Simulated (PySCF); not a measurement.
# One shape, several levels: CH6F2Si2 (SMILES C[SiH](F)[SiH2]F)

We compute a comparison of 6 runs (B3LYP/def2-SVP, BHLYP/def2-SVP, CAM-B3LYP/def2-SVP, TPSS/def2-SVP, r2SCAN/def2-SVP, revPBE/def2-SVP) of CH6F2Si2. Input form: a Python script.

The results are computed with PySCF 2.14.0.

2 further runs of the same task are left out: 2 set aside as unsound or not needed.

## 1. The structure to begin with

CH6F2Si2: 11 atoms, total charge 0, spin state singlet. SMILES: `C[SiH](F)[SiH2]F`. The Si4–H10 distance was set to 2.675 Å, away from the relaxed value. At this shape a bond of the SMILES string is far longer than usual.

Bond lengths: C1–Si2 1.858 Å, Si2–F3 1.611 Å, Si2–Si4 2.356 Å, Si4–F5 1.611 Å, C1–H6 1.092 Å, C1–H7 1.093 Å, C1–H8 1.094 Å, Si2–H9 1.488 Å, Si4–H11 1.488 Å. Some angles: C1–Si2–F3 109.4°, C1–Si2–Si4 112.1°, F3–Si2–Si4 106.9°, Si2–Si4–F5 107.7°, C1–Si2–H9 110.5°, F3–Si2–H9 107.1°, Si4–Si2–H9 110.7°, Si2–C1–H6 111.3°, Si2–C1–H7 110.9°, Si2–C1–H8 109.7°.

## 2. A single-point energy at B3LYP/def2-SVP (run 1)

The input, geometry.xyz:

```xyz
11

C     -2.187795    -1.439205     1.112696
Si    -0.548695    -0.596305     0.879396
F      0.639005    -1.644205     1.172596
Si    -0.255495     0.171695    -1.328104
F     -1.472595     1.171495    -1.664204
H     -2.296595    -2.289605     0.435996
H     -2.300495    -1.795505     2.139296
H     -2.997895    -0.733905     0.905096
H     -0.394595     0.521395     1.849796
H      2.029400     1.521500    -1.666500
H     -0.303995    -0.943405    -2.311704
```

The input, calc.py:

```python
from pyscf import gto, dft

mol = gto.M(
    atom='geometry.xyz',
    basis='def2-svp',
    verbose=3,
    charge=0,
    max_memory=1860,
)

myscf = dft.RKS(mol)
myscf.xc = 'b3lyp'
myscf.grids.level = 5
myscf.conv_tol = 1e-10
myscf.kernel()
if not myscf.converged:
    myscf = myscf.newton().run(myscf.mo_coeff, myscf.mo_occ)

energy = myscf.e_tot
print('Final energy', energy)
```

Launch:

```console
$ OMP_NUM_THREADS=1 python calc.py
```

Standard output:

```text
converged SCF energy = -820.054380493361
Final energy -820.0543804933609
```

Run time: 32 s. Hardware: 1 thread of Intel Xeon Platinum 8259CL at 2.50GHz (Skylake/Cascade Lake), shared host; peak memory 0.59 GiB.

## 3. The energy at BHLYP/def2-SVP (run 2)

The input, job.py:

```python
from pyscf import gto, dft

mol = gto.Mole()
mol.atom = '''
C     -4.134333    -2.719703     2.102691
Si    -1.036883    -1.126853     1.661818
F      1.207544    -3.107097     2.215885
Si    -0.482816     0.324457    -2.509753
F     -2.782801     2.213805    -3.144890
H     -4.339936    -4.326726     0.823913
H     -4.347306    -3.393013     4.042684
H     -5.665201    -1.386879     1.710384
H     -0.745676     0.985294     3.495608
H      3.835010     2.875218    -3.149229
H     -0.574467    -1.782777    -4.368487
'''
mol.max_memory = 1860
mol.unit = 'bohr'
mol.verbose = 4
mol.charge = 0
mol.basis = 'def2-svp'
mol.build()

mf = dft.RKS(mol)
mf.xc = 'bhandhlyp'
mf.grids.level = 5
mf.conv_tol = 1e-10
mf.kernel()
if not mf.converged:
    mf = mf.newton().run(mf.mo_coeff, mf.mo_occ)

e_final = mf.e_tot
print(f'total energy: {e_final:.8f} hartree')
```

Launch:

```console
$ OMP_NUM_THREADS=1 python job.py
```

Standard output:

```text
PySCF version 2.14.0

[... 81 lines left out ...]
converged SCF energy = -819.90148593654
total energy: -819.90148594 hartree
```

Wall time 32 s (1 thread of Intel Xeon Platinum 8259CL at 2.50GHz (Skylake/Cascade Lake), shared host); peak memory 0.58 GiB.

Run 3 isn't shown in full; the table further down has it.

## 4. A single-point energy at TPSS/def2-SVP (run 4)

The input, input.py:

```python
from pyscf import gto, dft

mol = gto.M(
    atom='''
C   -2.187795  -1.439205   1.112696
Si  -0.548695  -0.596305   0.879396
F    0.639005  -1.644205   1.172596
Si  -0.255495   0.171695  -1.328104
F   -1.472595   1.171495  -1.664204
H   -2.296595  -2.289605   0.435996
H   -2.300495  -1.795505   2.139296
H   -2.997895  -0.733905   0.905096
H   -0.394595   0.521395   1.849796
H    2.029400   1.521500  -1.666500
H   -0.303995  -0.943405  -2.311704
''',
    verbose=3,
    spin=0,
    basis='def2-svp',
    max_memory=1860,
)

ks = dft.RKS(mol)
ks.xc = 'tpss'
ks.conv_tol = 1e-10
ks.grids.level = 5
ks.kernel()
if not ks.converged:
    ks = ks.newton().run(ks.mo_coeff, ks.mo_occ)

energy = ks.e_tot
print('E(%s) = %.9f' % ('TPSS', energy))
```

Launch:

```console
$ OMP_NUM_THREADS=1 python input.py
```

Standard output:

```text
converged SCF energy = -820.083598959056
E(TPSS) = -820.083598959
```

Run time: 59 s. Hardware: 1 thread of Intel Xeon Platinum 8259CL at 2.50GHz (Skylake/Cascade Lake), shared host; peak memory 0.6 GiB.

Run 5 isn't shown in full; the table further down has it.

## 5. A single-point energy at revPBE/def2-SVP (run 6)

The input, start.xyz:

```xyz
11

C     -2.187795    -1.439205     1.112696
Si    -0.548695    -0.596305     0.879396
F      0.639005    -1.644205     1.172596
Si    -0.255495     0.171695    -1.328104
F     -1.472595     1.171495    -1.664204
H     -2.296595    -2.289605     0.435996
H     -2.300495    -1.795505     2.139296
H     -2.997895    -0.733905     0.905096
H     -0.394595     0.521395     1.849796
H      2.029400     1.521500    -1.666500
H     -0.303995    -0.943405    -2.311704
```

The input, input.py:

```python
from pyscf import gto, dft

mol = gto.Mole()
mol.atom = 'start.xyz'
mol.basis = 'def2-svp'
mol.spin = 0
mol.verbose = 3
mol.max_memory = 1860
mol.build()

calc0 = dft.RKS(mol, xc='revpbe')
calc0.grids.level = 5
calc0.conv_tol = 1e-10
calc0.kernel()
if not calc0.converged:
    calc0 = calc0.newton().run(calc0.mo_coeff, calc0.mo_occ)

energy = calc0.e_tot
print('Final energy', energy)
```

Launch:

```console
$ OMP_NUM_THREADS=1 python input.py
```

Standard output:

```text
converged SCF energy = -819.811853436195
Final energy -819.8118534361952
```

It took 33 s on 1 thread of Intel Xeon Platinum 8259CL at 2.50GHz (Skylake/Cascade Lake), shared host; peak memory 0.59 GiB.

## 6. The series

| run | level | energy (Eh) | dipole moment (D) | HOMO energy (eV) | LUMO energy (eV) | wall time |
| --- | --- | --- | --- | --- | --- | --- |
| 1 | B3LYP/def2-SVP | -820.054380 | 3.22 | -6.83 | -2.90 | 32 s |
| 2 | BHLYP/def2-SVP | -819.901486 | 3.26 | -7.87 | -1.91 | 32 s |
| 3 | CAM-B3LYP/def2-SVP | -819.941764 | 3.24 | -8.16 | -1.67 | 53 s |
| 4 | TPSS/def2-SVP | -820.083599 | 3.26 | -6.22 | -3.35 | 59 s |
| 5 | r2SCAN/def2-SVP | -819.849576 | 3.20 | -6.32 | -3.39 | 57 s |
| 6 | revPBE/def2-SVP | -819.811853 | 3.21 | -5.99 | -3.34 | 33 s |

## 7. Summary of results

| quantity | value |
| --- | --- |
| run 6: total energy | -819.81185 Eh |
| run 6: dipole moment | 3.21 D |
| run 6: HOMO energy | -5.99 eV |
| run 6: LUMO energy | -3.34 eV |
| run 6: HOMO–LUMO gap | 2.65 eV |

In words: The dipole moment (its size) runs from 3.20 D (r2SCAN/def2-SVP) to 3.26 D (TPSS/def2-SVP). The HOMO–LUMO gap runs from 2.65 eV (revPBE/def2-SVP) to 6.49 eV (CAM-B3LYP/def2-SVP). Totals of different functionals can't be ranked against each other. In runs 1, 2, 3, 4, 5, 6 a closed-shell determinant meets a far-stretched bond, which it describes badly. All runs together took 4.4 min, the longest 59 s.
